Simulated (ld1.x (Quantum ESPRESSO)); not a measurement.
# Pseudopotential generation for silicon: ultrasoft, LDA (PW92), part 2 of 2

Task: generate the file, and judge it by its errors in other configurations, its logarithmic derivatives, its ghosts and its cutoff.

ld1.x (Quantum ESPRESSO) 7.5; LDA (PW92), scalar-relativistic. The steps go on from the part before.

### 3 Transferability test

File Si.test.in:

```
 &input
   title='Si', zed=14., rel=1, dft='PW', iswitch=2,
   config='[Ne] 3s2 3p2 3d-2'
 /
 &test
   file_pseudo='Si.UPF', nconf=10,
   configts(1)='2s2 2p6 3s2 3p2',
   configts(2)='2s2 2p6 3s2 3p1',
   configts(3)='2s2 2p6 3s2 3p0',
   configts(4)='2s2 2p6 3s1 3p0',
   configts(5)='2s2 2p6 3s2 3p2.3',
   configts(6)='2s2 2p6 3s0 3p4',
   configts(7)='2s2 2p6 3s0 3p0',
   configts(8)='2s2 2p5 3s2 3p2',
   configts(9)='2s2 2p6 3s2 3p2', lsdts(9)=1,
   configts(10)='2s2 2p6 3s2 3p1', lsdts(10)=1
 /
```

Started as:

```sh
$ ld1.x < Si.test.in > Si.test.out
```

Si.test.out, the pseudopotential blocks, each with the warnings that came before it:

```text
     ---------------------- Testing the pseudopotential ----------------------

     Si
     scalar relativistic calculation

     atomic number is 14.00   valence charge is 12.00
     dft =PW   lsd =0 sic =0 latt =0  beta=0.20 tr2=1.0E-14
     mesh =1141 r(mesh) = 100.57892 xmin = -7.00 dx = 0.01250

     n l     nl             e AE (Ry)        e PS (Ry)    De AE-PS (Ry)
     1 0     2S   1( 2.00)      -10.19746      -10.19720       -0.00026
     2 1     2P   1( 6.00)       -7.02714       -7.02688       -0.00026
     2 0     3S   1( 2.00)       -0.79960       -0.79956       -0.00004
     3 1     3P   1( 2.00)       -0.30596       -0.30593       -0.00004

     eps = 1.4E-15  iter =  6

     Etot =    -577.642935 Ry,    -288.821468 Ha,   -7859.232511 eV
     Etotps =  -203.204506 Ry,    -101.602253 Ha,   -2764.738147 eV

     Ekin =      78.419155 Ry,      39.209578 Ha,    1066.946964 eV
     Encl =    -372.609883 Ry,    -186.304942 Ha,   -5069.615726 eV
     Ehrt =     145.384475 Ry,      72.692238 Ha,    1978.056556 eV
     Ecxc =     -21.935153 Ry,     -10.967576 Ha,    -298.442960 eV
     (Ecc =      -0.000804 Ry,      -0.000402 Ha,      -0.010936 eV)
     Epseu=     -32.463100 Ry,     -16.231550 Ha,    -441.682981 eV

     ---------------------- End of pseudopotential test ----------------------

     Warning: n=2, l=1 expected 0 nodes, found 1
     ---------------------- Testing the pseudopotential ----------------------

     Si
     [...]
     n l     nl             e AE (Ry)        e PS (Ry)    De AE-PS (Ry)
     1 0     2S   1( 2.00)      -10.89605      -10.89551       -0.00053
     2 1     2P   1( 6.00)       -7.72694       -7.72627       -0.00067
     2 0     3S   1( 2.00)       -1.40401       -1.40396       -0.00005
     3 1     3P   1( 1.00)       -0.86336       -0.86328       -0.00008

     eps = 3.6E-16  iter =  7

     Etot =    -577.067978 Ry,    -288.533989 Ha,   -7851.409816 eV
     Etotps =  -202.629572 Ry,    -101.314786 Ha,   -2756.915772 eV
     dEtot_ae =       0.574957 Ry
     dEtot_ps =       0.574934 Ry,   Delta E=       0.000024 Ry

     [...]
     ---------------------- End of pseudopotential test ----------------------

     ---------------------- Testing the pseudopotential ----------------------

     Si
     [...]
     n l     nl             e AE (Ry)        e PS (Ry)    De AE-PS (Ry)
     1 0     2S   1( 2.00)      -11.76531      -11.76423       -0.00108
     2 1     2P   1( 6.00)       -8.59868       -8.59729       -0.00139
     2 0     3S   1( 2.00)       -2.10638       -2.10634       -0.00005
     3 1     3P   1( 0.00)       -1.51792       -1.51778       -0.00014

     eps = 1.5E-16  iter =  9

     Etot =    -575.884092 Ry,    -287.942046 Ha,   -7835.302234 eV
     Etotps =  -201.445735 Ry,    -100.722867 Ha,   -2740.808849 eV
     dEtot_ae =       1.758843 Ry
     dEtot_ps =       1.758771 Ry,   Delta E=       0.000072 Ry

     [...]
     ---------------------- End of pseudopotential test ----------------------

     ---------------------- Testing the pseudopotential ----------------------

     Si
     [...]
     n l     nl             e AE (Ry)        e PS (Ry)    De AE-PS (Ry)
     1 0     2S   1( 2.00)      -12.87333      -12.87203       -0.00129
     2 1     2P   1( 6.00)       -9.70859       -9.70776       -0.00083
     2 0     3S   1( 1.00)       -2.91712       -2.91718        0.00006
     3 1     3P   1( 0.00)       -2.28054       -2.28047       -0.00007

     eps = 3.6E-15  iter =  7

     Etot =    -573.374950 Ry,    -286.687475 Ha,   -7801.163613 eV
     Etotps =  -198.936516 Ry,     -99.468258 Ha,   -2706.669188 eV
     dEtot_ae =       4.267985 Ry
     dEtot_ps =       4.267990 Ry,   Delta E=      -0.000004 Ry

     [...]
     ---------------------- End of pseudopotential test ----------------------

     ---------------------- Testing the pseudopotential ----------------------

     Si
     [...]
     n l     nl             e AE (Ry)        e PS (Ry)    De AE-PS (Ry)
     1 0     2S   1( 2.00)      -10.02836      -10.02813       -0.00022
     2 1     2P   1( 6.00)       -6.85787       -6.85768       -0.00019
     2 0     3S   1( 2.00)       -0.64504       -0.64501       -0.00003
     3 1     3P   1( 2.30)       -0.16453       -0.16450       -0.00003

     eps = 9.6E-15  iter =  7

     Etot =    -577.713143 Ry,    -288.856571 Ha,   -7860.187736 eV
     Etotps =  -203.274707 Ry,    -101.637354 Ha,   -2765.693286 eV
     dEtot_ae =      -0.070208 Ry
     dEtot_ps =      -0.070201 Ry,   Delta E=      -0.000006 Ry

     [...]
     ---------------------- End of pseudopotential test ----------------------

     ---------------------- Testing the pseudopotential ----------------------

     Si
     [...]
     n l     nl             e AE (Ry)        e PS (Ry)    De AE-PS (Ry)
     1 0     2S   1( 2.00)      -10.42514      -10.42518        0.00004
     2 1     2P   1( 6.00)       -7.25243       -7.25376        0.00132
     2 0     3S   1( 0.00)       -0.90458       -0.90447       -0.00012
     3 1     3P   1( 4.00)       -0.38643       -0.38641       -0.00002

     eps = 7.9E-16  iter =  9

     Etot =    -576.630066 Ry,    -288.315033 Ha,   -7845.451719 eV
     Etotps =  -202.191707 Ry,    -101.095854 Ha,   -2750.958319 eV
     dEtot_ae =       1.012870 Ry
     dEtot_ps =       1.012799 Ry,   Delta E=       0.000071 Ry

     [...]
     ---------------------- End of pseudopotential test ----------------------

     ---------------------- Testing the pseudopotential ----------------------

     Si
     [...]
     n l     nl             e AE (Ry)        e PS (Ry)    De AE-PS (Ry)
     1 0     2S   1( 2.00)      -14.08352      -14.08241       -0.00111
     2 1     2P   1( 6.00)      -10.92069      -10.92129        0.00059
     2 0     3S   1( 0.00)       -3.64904       -3.64946        0.00042
     3 1     3P   1( 0.00)       -2.96149       -2.96168        0.00019

     eps = 6.1E-17  iter =  7

     Etot =    -570.060638 Ry,    -285.030319 Ha,   -7756.070105 eV
     Etotps =  -195.621907 Ry,     -97.810954 Ha,   -2661.571638 eV
     dEtot_ae =       7.582297 Ry
     dEtot_ps =       7.582599 Ry,   Delta E=      -0.000302 Ry

     [...]
     ---------------------- End of pseudopotential test ----------------------

     ---------------------- Testing the pseudopotential ----------------------

     Si
     [...]
     n l     nl             e AE (Ry)        e PS (Ry)    De AE-PS (Ry)
     1 0     2S   1( 2.00)      -12.29934      -12.28428       -0.01506  !
     2 1     2P   1( 5.00)       -9.21314       -9.19109       -0.02205  !
     2 0     3S   1( 2.00)       -1.63939       -1.64030        0.00090
     3 1     3P   1( 2.00)       -1.03869       -1.03784       -0.00085

     eps = 8.4E-16  iter = 15

     Etot =    -569.551543 Ry,    -284.775771 Ha,   -7749.143505 eV
     Etotps =  -195.122309 Ry,     -97.561154 Ha,   -2654.774257 eV
     dEtot_ae =       8.091393 Ry
     dEtot_ps =       8.082197 Ry,   Delta E=       0.009196 Ry

     [...]
     ---------------------- End of pseudopotential test ----------------------

     ---------------------- Testing the pseudopotential ----------------------

     Si
     [...]
     n l     nl             e AE (Ry)        e PS (Ry)    De AE-PS (Ry)
     1 0     2S   1( 1.00)      -10.18678      -10.18712        0.00033
     2 1     2P   1( 3.00)       -7.01820       -7.01889        0.00069
     2 0     3S   1( 1.00)       -0.83624       -0.83626        0.00002
     3 1     3P   1( 2.00)       -0.33917       -0.33917       -0.00000
     1 0     2S   2( 1.00)      -10.17203      -10.17101       -0.00102
     2 1     2P   2( 3.00)       -6.99961       -6.99823       -0.00138
     2 0     3S   2( 1.00)       -0.72734       -0.72713       -0.00021
     3 1     3P   2( 0.00)       -0.24192       -0.24178       -0.00014

     eps = 8.4E-15  iter =  8

     Etot =    -577.691082 Ry,    -288.845541 Ha,   -7859.887587 eV
     Etotps =  -203.252725 Ry,    -101.626363 Ha,   -2765.394208 eV
     dEtot_ae =      -0.048147 Ry
     dEtot_ps =      -0.048220 Ry,   Delta E=       0.000072 Ry

     [...]
     ---------------------- End of pseudopotential test ----------------------

     ---------------------- Testing the pseudopotential ----------------------

     Si
     [...]
     n l     nl             e AE (Ry)        e PS (Ry)    De AE-PS (Ry)
     1 0     2S   1( 1.00)      -10.89645      -10.89633       -0.00013
     2 1     2P   1( 3.00)       -7.72852       -7.72848       -0.00004
     2 0     3S   1( 1.00)       -1.43354       -1.43355        0.00001
     3 1     3P   1( 1.00)       -0.89097       -0.89094       -0.00003
     1 0     2S   2( 1.00)      -10.88697      -10.88597       -0.00100
     2 1     2P   2( 3.00)       -7.71657       -7.71520       -0.00137
     2 0     3S   2( 1.00)       -1.36395       -1.36379       -0.00015
     3 1     3P   2( 0.00)       -0.82573       -0.82559       -0.00015

     eps = 8.9E-15  iter =  9

     Etot =    -577.084152 Ry,    -288.542076 Ha,   -7851.629879 eV
     Etotps =  -202.645777 Ry,    -101.322888 Ha,   -2757.136254 eV
     dEtot_ae =       0.558783 Ry
     dEtot_ps =       0.558729 Ry,   Delta E=       0.000054 Ry

     [...]
     ---------------------- End of pseudopotential test ----------------------
```

The tests as a table, with energies relative to 2s2 2p6 3s2 3p2. Spin-polarised rows fill open shells by Hund's rule and count from the unpolarised reference. A star marks tests that logged a warning. The frozen-core shift comes from a second all-electron run, not shown, with the core orbitals held at their reference shape; it is that run's ΔE less the relaxed one.

```tsv
valence configuration	charge	ΔE all-electron (eV)	error AE − PS (meV)	frozen-core shift (meV)
2s2 2p6 3s2 3p1 *	+1	7.823	+0.3	0.0
2s2 2p6 3s2 3p0	+2	23.930	+1.0	0.0
2s2 2p6 3s1 3p0	+3	58.069	-0.1	+0.1
2s2 2p6 3s2 3p2.3	-0.3	-0.955	-0.1	0.0
2s2 2p6 3s0 3p4	0	13.781	+1.0	+0.1
2s2 2p6 3s0 3p0	+4	103.162	-4.1	+0.2
2s2 2p5 3s2 3p2	+1	110.089	+125	+0.9
2s2 2p6 3s2 3p2 (spin-polarised)	0	-0.655	+1.0	0.0
2s2 2p6 3s2 3p1 (spin-polarised)	+1	7.603	+0.7	0.0
```

### 4 Scattering by logarithmic derivatives

Taken from the files of the generation run. The phase is arctan(r·u′/u) with u = r·R, unwrapped, with energies in Ry. A pole is an energy at which the radial function vanishes at the test radius. The pseudo phase is shifted by a multiple of π to meet the all-electron one at the reference energy. Levels narrower than the energy grid can be missing from the poles. The last column is the largest difference on the grid between −1 and +1 Ry.

| channel | radius (bohr) | reference (Ry) | poles AE | poles PS | window around the reference with phases within 0.05 rad (Ry) | largest difference near zero (rad) |
| --- | --- | --- | --- | --- | --- | --- |
| s | 1.15 | -0.80 | -9.33 | -9.33 | the whole range | 0.000 |
| p | 1.15 | -0.31 | -6.23 | -6.22 | the whole range | 0.000 |
| d | 1.15 | 0.35 | none | none | the whole range | 0.000 |

Phases (rad) along the scan:

```
E (Ry)    s AE    s PS    d AE    d PS
-12.00   1.003   1.003   1.330   1.330
-11.52   0.805   0.805   1.325   1.325
-11.04   0.253   0.252   1.321   1.321
-10.56  -0.821  -0.820   1.316   1.315
-10.08  -1.326  -1.326   1.310   1.310
 -9.60  -1.513  -1.513   1.305   1.305
 -9.12  -1.605  -1.605   1.299   1.299
 -8.64  -1.662  -1.662   1.292   1.292
 -8.16  -1.702  -1.702   1.286   1.285
 -7.68  -1.732  -1.732   1.278   1.278
 -7.20  -1.757  -1.757   1.270   1.270
 -6.72  -1.778  -1.778   1.262   1.262
 -6.24  -1.798  -1.798   1.253   1.252
 -5.76  -1.816  -1.816   1.243   1.242
 -5.28  -1.834  -1.834   1.232   1.231
 -4.80  -1.852  -1.852   1.220   1.219
 -4.32  -1.870  -1.870   1.206   1.206
 -3.84  -1.889  -1.889   1.192   1.192
 -3.36  -1.909  -1.909   1.175   1.175
 -2.88  -1.930  -1.930   1.157   1.157
 -2.40  -1.953  -1.953   1.136   1.136
 -1.92  -1.979  -1.979   1.112   1.112
 -1.44  -2.007  -2.007   1.085   1.085
 -0.96  -2.039  -2.039   1.053   1.053
 -0.48  -2.076  -2.076   1.015   1.015
  0.00  -2.119  -2.119   0.970   0.970
  0.48  -2.168  -2.169   0.915   0.915
  0.96  -2.228  -2.228   0.848   0.848
  1.44  -2.299  -2.300   0.764   0.764
  1.92  -2.386  -2.387   0.658   0.657
  2.40  -2.493  -2.494   0.522   0.521
  2.88  -2.624  -2.626   0.349   0.347
  3.36  -2.783  -2.787   0.136   0.133
  3.84  -2.970  -2.976  -0.106  -0.112
  4.32  -3.177  -3.185  -0.356  -0.363
  4.80  -3.390  -3.400  -0.584  -0.592
```

### 5 Cutoff and ghost test in a Bessel basis

This step uses the generator's waves and projectors in a separate script. Basis: spherical Bessel functions vanishing at 20 bohr, q² up to the cutoff; potential fixed at the reference.

All-electron valence levels (Ry): 2s -10.1975, 3s -0.7996, 2p -7.0271, 3p -0.3060. The lowest levels of each channel (Ry) by cutoff; the last column sums, over occupied levels, occupation times the distance from the level at 400 Ry. A positive value at high cutoff is not a bound level.

```
cutoff (Ry)      s #1     s #2     p #1     p #2    d #1    f #1  Σ f·Δε (mRy)
          8   -7.6833  -0.4319  -1.5812  -0.0243  0.0567  0.1106       39002.6
         18   -9.6343  -0.6333  -3.9741  -0.1145  0.0563  0.1106       20159.9
         35  -10.1300  -0.7198  -6.1784  -0.2082  0.0562  0.1106        5582.7
         55  -10.1941  -0.7632  -6.8154  -0.2475  0.0561  0.1106        1467.0
         80  -10.1968  -0.7911  -6.9970  -0.2712  0.0561  0.1106         269.2
        120  -10.1974  -0.7994  -7.0258  -0.2951  0.0561  0.1106          30.6
        160  -10.1974  -0.7995  -7.0263  -0.3051  0.0561  0.1106           7.0
        200  -10.1975  -0.7996  -7.0270  -0.3058  0.0561  0.1106           1.4
        260  -10.1975  -0.7996  -7.0270  -0.3059  0.0561  0.1106           0.7
        350  -10.1975  -0.7996  -7.0271  -0.3059  0.0561  0.1106           0.1
        400  -10.1975  -0.7996  -7.0271  -0.3060  0.0561  0.1106           0.0
```

The sum stays within 10 mRy from 160 Ry and within 1 mRy from 260 Ry. The sum leaves out empty levels, which can need more. Ghost test: no level below the all-electron spectrum of its channel (s, p, d, f tested).

### 6 Results

The summary covers parts 1 to 2.

| quantity | value |
| --- | --- |
| cutoffs for 10 and 1 mRy, occupied levels | 160 Ry and 260 Ry |
| bound ghosts | none found |
| largest test error (AE − PS), unpolarised tests | +125 meV, for 2s2 2p5 3s2 3p2 |
| largest phase difference near zero energy, channels read | 0.000 rad |
| lowest eigenvalue of the overlap (Bessel basis) | 0.151 (s) |
| density cutoff estimated by the generator | 1183 Ry |

By total energies transferability is fair for so large an energy: the largest error is 125 meV on 110.1 eV, for 2s2 2p5 3s2 3p2. That test lies far up in energy; among those under 40 eV, nearer to bonding, the largest error is 1.0 meV. Freezing the core alone would shift it much less, so the error comes from the pseudisation. The potential is very hard: the looser tolerance needs 160 Ry. No bound ghost shows below the valence levels. Near zero energy the phases of the channels with partial waves agree within 0.001 rad. All of this concerns the isolated atom, not yet a solid.

The run behind this took 3.9 s on one thread of Arm Neoverse V1. The machine was shared, so the time is rough.
